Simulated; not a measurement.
Working through energies of removing a hydrogen of C₂H₇NSi₂, SMILES NC1=C[SiH]1[SiH3]

Computed with the program's Python interface.

Notebook, run cell by cell (the value of a cell's last expression is shown):

**Cell 1**
```python
import dft as az
from ase import Atoms
```

**Cell 2**
```python
def energy_of(molecule, charge=0, unpaired=0):
    calc = molecule.calculation().basis(gaussian="def2-TZVP").functional("B3LYP", dispersion="d4")
    if charge:
        calc = calc.charge(charge)
    if unpaired:
        calc = calc.spin("collinear", total=unpaired)
    return calc.run().report["free_energy_ev"]
```

**Cell 3**
```python
def without(molecule, index):
    rest = az.Crystal.molecule()
    for i, site in enumerate(molecule.cartesian_sites):
        if i != index:
            rest = rest.atom(site.symbol, site.position_ang)
    return rest
```

**Cell 4**
```python
atoms = Atoms(["N", "C", "C", "Si", "Si", "H", "H", "H", "H", "H", "H", "H"], positions=[
    (-1.7548, 1.1917, 1.0585),
    (-0.9743, 0.2422, 0.7346),
    (-0.9397, -1.0304, 0.4838),
    (0.7677, -0.2277, 0.4678),
    (1.5829, -0.1669, -1.6137),
    (-2.7148, 0.9332, 1.3677),
    (-1.383, 1.9568, 1.6535),
    (-1.473, -1.8905, 0.4216),
    (1.5085, -0.644, 1.6881),
    (2.9108, 0.5164, -1.5513),
    (1.7946, -1.5257, -2.1242),
    (0.7522, 0.5896, -2.5524),
])
c2h7nsi2 = az.Crystal.molecule_from_ase(atoms)
```

**Cell 5**
```python
whole = energy_of(c2h7nsi2, 0)
hydrogen = energy_of(az.Crystal.molecule().atom("H", (0, 0, 0)), 0, 1)
print(f"E(molecule) = {whole:.5f} eV, E(H) = {hydrogen:.5f} eV")
for index in [6, 7, 8]:
    radical = energy_of(without(c2h7nsi2, index), 0, 1)
    print(f"H{index}: homolysis {(radical + hydrogen - whole):.3f} eV")
```
Output:
```text
E(molecule) = -19434.27452 eV, E(H) = -13.66431 eV
H6: homolysis 4.339 eV
H7: homolysis 4.650 eV
H8: homolysis 3.627 eV
```

Reading the output:
- Total energies depend on the basis set; only differences at equal settings carry meaning.
- The geometry is a force-field or estimated start, not a minimum of this method, and the basis set is short of its limit. All parts are taken at fixed geometry, without zero-point energy.
- b3lyp holds the VWN-RPA fit, as in Gaussian; the form of ORCA and Turbomole is b3lyp5.
- Hardware and time: 70 s on 1 thread of Arm Neoverse V1, with other jobs on the host, peak memory 0.64 GiB.

(Lines on the test bed's own set-up are left out of the output.)
